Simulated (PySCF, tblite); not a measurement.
# C₄H₁₀GeOSi₂: geometry, infrared bands and NMR shifts

Aim: predict the infrared bands and NMR shifts of C₄H₁₀GeOSi₂ (`CC(=O)[Si@H]1C=[CH][GeH2][SiH2]1`).

Programs: tblite 0.8.0 and PySCF 2.14.0, with density-fitted response routines of our own. Each step states its level of theory. These are calculated values for one molecule in the gas phase, unless marked as measured. Atoms count from 0, in the outputs and in this text.

**1. The starting structure**

18 atoms, charge 0, multiplicity 1; geometry from: force field or distance geometry start.

Bonds of the start (Å): C0–C1 1.48, C1–O2 1.23, C1–Si3 1.85, Si3–C4 1.85, C4–C5 1.33, C5–Ge6 1.93, Ge6–Si7 2.28, Si7–Si3 2.22, C0–H8 1.11, C0–H9 1.12, C0–H10 1.11, Si3–H11 1.46, C4–H12 1.09, C5–H13 1.09, Ge6–H14 1.54, Ge6–H15 1.57, Si7–H16 1.47, Si7–H17 1.48.

**2. Geometry optimisation with GFN2-xTB**

Job settings and geometry (Å):

```
{"job": {"kind": "relax", "xc": "GFN2-xTB", "basis": "xTB"}, "charge": 0, "multiplicity": 1}
C     -3.159700    -0.041100    -0.207200
C     -1.819600     0.112800     0.405000
O     -1.708000     0.295400     1.619500
Si    -0.282300     0.006800    -0.618700
C      0.762600     1.509700    -0.340800
C      1.978600     1.427900     0.200200
Ge     2.710500    -0.273000     0.737100
Si     1.000900    -1.644200     0.122900
H     -3.754300     0.881600    -0.029500
H     -3.699700    -0.902200     0.256300
H     -3.093200    -0.210500    -1.302200
H     -0.601100    -0.178900    -2.033600
H      0.363700     2.479500    -0.632100
H      2.577700     2.325900     0.349600
H      3.996500    -0.589900    -0.053200
H      2.925400    -0.315800     2.286800
H      0.398600    -2.324100     1.281400
H      1.394500    -2.553600    -0.973200
```

Launch:

```bash
$ OMP_NUM_THREADS=1 python probes_run.py task.json out
```

One launch serves the whole session: the jobs run in the order shown.

Output:

```text
step      E/eV     max force
  0    -626.08230    2.149
  1    -626.21531    1.865
  2    -626.28450    0.692
  3    -626.31574    0.518
  4    -626.38313    0.455
  5    -626.41165    0.438
  6    -626.45375    0.504
  7    -626.47842    0.457
  8    -626.49792    0.280
  9    -626.50912    0.314
 10    -626.51858    0.286
 11    -626.52715    0.251
 12    -626.53261    0.199
 13    -626.53589    0.156
 14    -626.53839    0.144
 15    -626.54045    0.141
 16    -626.54222    0.120
 17    -626.54367    0.129
 18    -626.54489    0.130
 19    -626.54578    0.077
 20    -626.54637    0.070
 21    -626.54679    0.042
 22    -626.54711    0.057
 23    -626.54738    0.044
 24    -626.54762    0.038
 25    -626.54783    0.031
 26    -626.54799    0.037
 27    -626.54809    0.032
 28    -626.54819    0.022
 29    -626.54830    0.023
 30    -626.54843    0.029
 31    -626.54854    0.026
 32    -626.54861    0.020
 33    -626.54865    0.015
 34    -626.54870    0.015
 35    -626.54874    0.017
 36    -626.54878    0.014
 37    -626.54881    0.013
 38    -626.54885    0.017
 39    -626.54890    0.020
 40    -626.54896    0.020
 41    -626.54903    0.022
 42    -626.54910    0.020
 43    -626.54917    0.018
 44    -626.54923    0.023
 45    -626.54930    0.027
 46    -626.54941    0.030
 47    -626.54954    0.025
 48    -626.54969    0.027
 49    -626.54984    0.031
 50    -626.54998    0.030
 51    -626.55012    0.029
 52    -626.55027    0.031
 53    -626.55040    0.033
 54    -626.55051    0.024
 55    -626.55061    0.021
 56    -626.55069    0.022
 57    -626.55077    0.027
 58    -626.55085    0.025
 59    -626.55093    0.022
 60    -626.55100    0.021
 61    -626.55108    0.021
 62    -626.55118    0.031
 63    -626.55132    0.038
 64    -626.55151    0.039
 65    -626.55172    0.039
 66    -626.55193    0.039
 67    -626.55215    0.040
 68    -626.55243    0.037
 69    -626.55282    0.051
 70    -626.55332    0.066
 71    -626.55380    0.108
 72    -626.55419    0.224
 73    -626.55583    0.177
 74    -626.55747    0.155
 75    -626.56028    0.253
 76    -626.56243    0.087
 77    -626.56588    0.122
 78    -626.56783    0.179
 79    -626.57009    0.121
 80    -626.57353    0.162
 81    -626.57902    0.165
 82    -626.58121    0.115
 83    -626.58274    0.146
 84    -626.58390    0.189
 85    -626.58594    0.222
 86    -626.58742    0.168
 87    -626.58936    0.108
 88    -626.59058    0.095
 89    -626.59219    0.081
 90    -626.59343    0.078
 91    -626.59430    0.071
 92    -626.59521    0.094
 93    -626.59596    0.100
 94    -626.59665    0.177
 95    -626.59737    0.080
 96    -626.59817    0.063
 97    -626.59859    0.073
 98    -626.59934    0.067
 99    -626.60012    0.076
100    -626.60104    0.066
101    -626.60171    0.046
102    -626.60205    0.055
103    -626.60223    0.042
104    -626.60239    0.026
105    -626.60260    0.034
106    -626.60279    0.037
107    -626.60303    0.028
108    -626.60319    0.023
109    -626.60333    0.023
110    -626.60348    0.025
111    -626.60363    0.023
112    -626.60376    0.027
113    -626.60391    0.036
114    -626.60410    0.043
115    -626.60432    0.038
116    -626.60453    0.031
117    -626.60466    0.019
118    -626.60474    0.027
119    -626.60481    0.022
120    -626.60492    0.034
121    -626.60509    0.033
122    -626.60533    0.032
123    -626.60545    0.028
124    -626.60554    0.019
125    -626.60561    0.017
126    -626.60568    0.022
127    -626.60574    0.019
128    -626.60578    0.012
129    -626.60581    0.016
130    -626.60583    0.011
131    -626.60584    0.013
132    -626.60585    0.008
```

Along the way: (not every step is listed)

```
step  energy from step 0 (eV)  largest force (eV/Å)
   0                   0.0000                2.1492
   1                  -0.1330                1.8647
   2                  -0.2022                0.6920
   3                  -0.2334                0.5179
   4                  -0.3008                0.4549
   5                  -0.3293                0.4377
   6                  -0.3714                0.5040
   7                  -0.3961                0.4569
   8                  -0.4156                0.2802
  19                  -0.4635                0.0771
  30                  -0.4661                0.0286
  41                  -0.4667                0.0221
  52                  -0.4680                0.0310
  63                  -0.4690                0.0375
  74                  -0.4752                0.1553
  85                  -0.5036                0.2219
  96                  -0.5159                0.0631
 107                  -0.5207                0.0284
 118                  -0.5224                0.0271
 127                  -0.5234                0.0190
 128                  -0.5235                0.0124
 129                  -0.5235                0.0161
 130                  -0.5235                0.0115
 131                  -0.5235                0.0128
 132                  -0.5236                0.0077
```

Distances of close pairs at the start and the end, largest changes first:

```
   bond  before (Å)  after (Å)  change (Å)
Si3–Si7       2.219      2.321      +0.102
 C1–Si3       1.850      1.927      +0.077
Ge6–Si7       2.276      2.350      +0.074
Ge6–H15       1.565      1.511      -0.054
 Si3–C4       1.851      1.895      +0.044
 C5–Ge6       1.928      1.965      +0.037
  C0–H9       1.117      1.088      -0.029
Ge6–H14       1.542      1.518      -0.024
```

The next job starts from the end point, and lists it.

**3. Harmonic vibrations with GFN2-xTB**

Job settings and geometry (Å):

```
{"job": {"kind": "ir", "xc": "GFN2-xTB", "basis": "xTB"}, "charge": 0, "multiplicity": 1}
C     -3.129491     0.285283    -0.084492
C     -1.796202    -0.198360     0.409781
O     -1.608122    -0.541294     1.556388
Si    -0.309870    -0.253208    -0.815985
C      0.627927     1.357806    -0.474912
C      1.776241     1.391352     0.199855
Ge     2.641701    -0.236230     0.879671
Si     1.177906    -1.842836    -0.012925
H     -3.008379     1.279729    -0.509244
H     -3.867422     0.309038     0.714626
H     -3.466536    -0.375879    -0.880488
H     -0.848780    -0.180994    -2.187025
H      0.192022     2.287264    -0.831980
H      2.254740     2.348865     0.379197
H      4.088774    -0.148750     0.429862
H      2.776305    -0.056516     2.373592
H      0.661674    -2.779642     0.982900
H      1.828754    -2.639311    -1.060442
```

Output:

```text
mode    cm-1     km/mol
  1     -10.8      0.67
  2      28.8      2.53
  3      78.1      3.26
  4      99.8      1.28
  5     120.1      0.41
  6     178.2      1.34
  7     251.0      1.58
  8     266.6     16.76
  9     302.5     18.91
 10     358.4      9.20
 11     365.2     13.50
 12     400.2      9.11
 13     419.4     13.36
 14     435.8      2.31
 15     453.1      3.16
 16     502.2    167.10
 17     511.1    198.23
 18     555.0     25.75
 19     569.6     52.01
 20     594.7    132.14
 21     610.7     59.69
 22     644.7    114.16
 23     675.3    184.31
 24     709.0    119.71
 25     727.0     24.17
 26     787.7    212.73
 27     873.5    240.61
 28     943.0      0.24
 29     948.1      1.00
 30     964.4      3.12
 31    1130.3    116.73
 32    1133.3     35.04
 33    1284.0      0.50
 34    1358.3     28.72
 35    1451.3      8.25
 36    1453.8     14.41
 37    1589.7      6.67
 38    1716.2    164.99
 39    1853.0    461.58
 40    1929.6    464.84
 41    2135.4    320.33
 42    2196.5    331.26
 43    2256.1    257.24
 44    2969.6     42.48
 45    2992.4     87.13
 46    3017.8     11.29
 47    3024.1      1.41
 48    3032.9     26.03
```

The strongest bands and the atoms that carry them (share of the mass-weighted mode):

```
cm⁻¹  km/mol               atoms
 511   198.2  H17 53 %, H15 13 %
 788   212.7  H17 46 %, H16 45 %
 874   240.6  H14 48 %, H15 47 %
1853   461.6  H14 80 %, H15 19 %
1930   464.8  H15 80 %, H14 19 %
2135   320.3            H11 96 %
2196   331.3            H17 96 %
2256   257.2            H16 96 %
```

**4. Shielding tensors: PBE0/pcSseg-1**

Same as in step 3 but for these lines:

```diff
@@ -1,2 +1,2 @@
-{"job": {"kind": "ir", "xc": "GFN2-xTB", "basis": "xTB"}, "charge": 0, "multiplicity": 1}
+{"job": {"kind": "nmr", "xc": "PBE0", "basis": "pcSseg-1"}, "charge": 0, "multiplicity": 1}
 C     -3.129491     0.285283    -0.084492
```

Method: GIAO PBE0/pcSseg-1 NMR shielding, non-relativistic, gas phase.

Output:

```text
coarse grid: 70864 points
cycle   1  E = -2888.4160865938  dE =  1.960e-01  |g| = 1.142e+00  |ddm| = 4.053e+00
cycle   2  E = -2887.9070444386  dE =  5.090e-01  |g| = 1.913e+00  |ddm| = 2.676e+00
cycle   3  E = -2888.5472286166  dE = -6.402e-01  |g| = 4.596e-01  |ddm| = 2.344e+00
cycle   4  E = -2888.5838563899  dE = -3.663e-02  |g| = 9.337e-02  |ddm| = 3.681e-01
cycle   5  E = -2888.5850762041  dE = -1.220e-03  |g| = 2.828e-02  |ddm| = 9.713e-02
cycle   6  E = -2888.5852630116  dE = -1.868e-04  |g| = 1.262e-02  |ddm| = 3.611e-02
cycle   7  E = -2888.5853002084  dE = -3.720e-05  |g| = 3.257e-03  |ddm| = 1.172e-02
cycle   8  E = -2888.5853026757  dE = -2.467e-06  |g| = 9.766e-04  |ddm| = 3.543e-03
final grid: 146656 points
cycle   9  E = -2888.5852891154  dE =  3.779e-07  |g| = 1.788e-03  |ddm| = 4.001e-03
cycle  10  E = -2888.5852870048  dE =  2.111e-06  |g| = 3.695e-03  |ddm| = 4.362e-03
cycle  11  E = -2888.5852897768  dE = -2.772e-06  |g| = 2.815e-04  |ddm| = 2.905e-03
cycle  12  E = -2888.5852897943  dE = -1.751e-08  |g| = 2.811e-05  |ddm| = 2.745e-04
cycle  13  E = -2888.5852897944  dE = -1.673e-10  |g| = 1.319e-05  |ddm| = 3.903e-05
converged SCF energy = -2888.5852897944

GIAO shielding tensors (ppm)
atom      isotropic    diamagn.    paramagn.     s11        s22        s33       span
  0 C      144.098     252.032    -107.934    112.024    130.990    189.280     77.256
  1 C      -57.325     257.058    -314.383   -162.747   -108.454     99.227    261.974
  2 O     -495.712     402.521    -898.234  -1324.881   -495.532    333.275   1658.156
  3 Si     385.412     883.625    -498.214    337.094    377.082    442.059    104.965
  4 C       35.548     262.440    -226.892    -77.202     21.151    162.694    239.896
  5 C       20.641     257.686    -237.045    -91.498     -7.945    161.366    252.864
  6 Ge    1535.031    2756.675   -1221.644   1373.983   1533.240   1697.868    323.885
  7 Si     477.382     881.221    -403.840    450.525    480.997    500.623     50.099
  8 H       28.975      30.166      -1.192     26.247     29.574     31.102      4.855
  9 H       29.443      27.976       1.467     26.560     27.139     34.629      8.069
 10 H       29.048      28.755       0.293     26.473     29.122     31.548      5.075
 11 H       26.329      30.918      -4.589     23.260     24.410     31.317      8.058
 12 H       24.290      32.322      -8.032     22.580     23.637     26.653      4.073
 13 H       23.864      31.218      -7.354     22.059     22.889     26.644      4.585
 14 H       27.256      28.969      -1.712     20.654     21.642     39.472     18.817
 15 H       27.224      29.525      -2.301     21.048     21.448     39.176     18.128
 16 H       28.360      28.983      -0.623     24.927     24.979     35.174     10.247
 17 H       28.578      28.791      -0.214     24.492     25.429     35.812     11.319
```

It took 96 s on 1 thread of Arm Neoverse N1, shared host; peak memory 0.97 GiB.

Shifts follow as δ = σ(reference) − σ, with reference shieldings (ppm) from runs at the same level and on the same kind of geometry: 1H TMS 31.72, 13C TMS 186.9, 29Si TMS 349.2, 17O H2O 336.1, 73Ge GeMe4 1331. The references are single molecules in the gas phase, so shifts against H2O, NH3, PH3, H3PO4 or CFCl3 are not on the usual liquid scales and can be off by tens of ppm. Atoms listed in one row are averaged.

```
      atoms                                                    environment  σ (ppm)  δ (ppm)
         C1                                                carbonyl carbon    -57.3    244.2
         C5                                                      alkene CH     20.6    166.3
         C4                                                      alkene CH     35.5    151.4
         C0                                  methyl carbon α to a carbonyl    144.1     42.8
        H13                                       hydrogen on an alkene CH    23.86     7.85
        H12                                       hydrogen on an alkene CH    24.29     7.43
        H11  hydrogen on a silicon bonded to 2 C, Si, in a 5-membered ring    26.33     5.39
        H15  hydrogen on a germanium bonded to C, Si, in a 5-membered ring    27.22     4.49
        H14  hydrogen on a germanium bonded to C, Si, in a 5-membered ring    27.26     4.46
        H16   hydrogen on a silicon bonded to Ge, Si, in a 5-membered ring    28.36     3.36
        H17   hydrogen on a silicon bonded to Ge, Si, in a 5-membered ring    28.58     3.14
H8, H9, H10                    hydrogen on a methyl carbon α to a carbonyl    29.16     2.56
         O2                                                carbonyl oxygen   -495.7    831.8
        Si3             silicon bonded to 2 C, Si, H, in a 5-membered ring    385.4    -36.3
        Si7            silicon bonded to Ge, Si, 2 H, in a 5-membered ring    477.4   -128.2
        Ge6           germanium bonded to C, Si, 2 H, in a 5-membered ring     1535     -204
```

The run also stored atomic charges by several schemes (e):

```
atoms  Mulliken    IAO  Hirshfeld  ESP fit
   C0     -0.24  -0.47      -0.13    -0.51
   C1     -0.05   0.16       0.08     0.53
   O2     -0.35  -0.39      -0.22    -0.47
  Si3      0.51   0.53       0.24     0.25
   C4     -0.40  -0.40      -0.14    -0.27
   C5     -0.36  -0.34      -0.12    -0.24
  Ge6      0.11   0.35       0.23     0.25
  Si7      0.19   0.17       0.16     0.02
```

Mayer bond orders: C0–C1 0.99, C1–O2 1.93, C1–Si3 0.77, Si3–C4 0.89, C4–C5 1.90, C5–Ge6 0.87, Ge6–Si7 0.90, Si7–Si3 0.91.

Ring of atoms Si3, C4, C5, Ge6, Si7: NICS(0) -2.4, NICS(1) -3.3, NICS(1)zz -0.8 ppm (means of both faces).

**5. Summary of results**

```
                                                              quantity                                               value
                             strongest single infrared mode (GFN2-xTB)                               1930 cm⁻¹, 465 km/mol
                                          zero-point energy (GFN2-xTB)                                       72.8 kcal/mol
                                13C shifts against TMS (PBE0/pcSseg-1)                       244.2, 166.3, 151.4, 42.8 ppm
1H shifts against TMS (PBE0/pcSseg-1, means over atoms taken as alike)  7.85, 7.43, 5.39, 4.49, 4.46, 3.36, 3.14, 2.56 ppm
                                17O shifts against H2O (PBE0/pcSseg-1)                                           831.8 ppm
                               29Si shifts against TMS (PBE0/pcSseg-1)                                   -36.3, -128.2 ppm
                             73Ge shifts against GeMe4 (PBE0/pcSseg-1)                                            -204 ppm
```

Over 132 steps the energy fell by 0.524 eV; of the close pairs, Si3–Si7 changed most, 2.219 to 2.321 Å. The lowest mode is slightly imaginary (11i cm⁻¹), a soft motion within the noise of the Hessian, so the minimum is not strictly shown. The strongest single mode, at 1930 cm⁻¹, moves mainly H15. GFN2-xTB is a fitted tight-binding method: band positions and strengths are rough. Its intensities can rank the bands wrongly. At PBE0/pcSseg-1: The widest tensor belongs to O2: span 1658 ppm, with a paramagnetic part of -898 ppm. Spin-orbit coupling is left out, which matters for shieldings and couplings at and beside the heavy atoms.
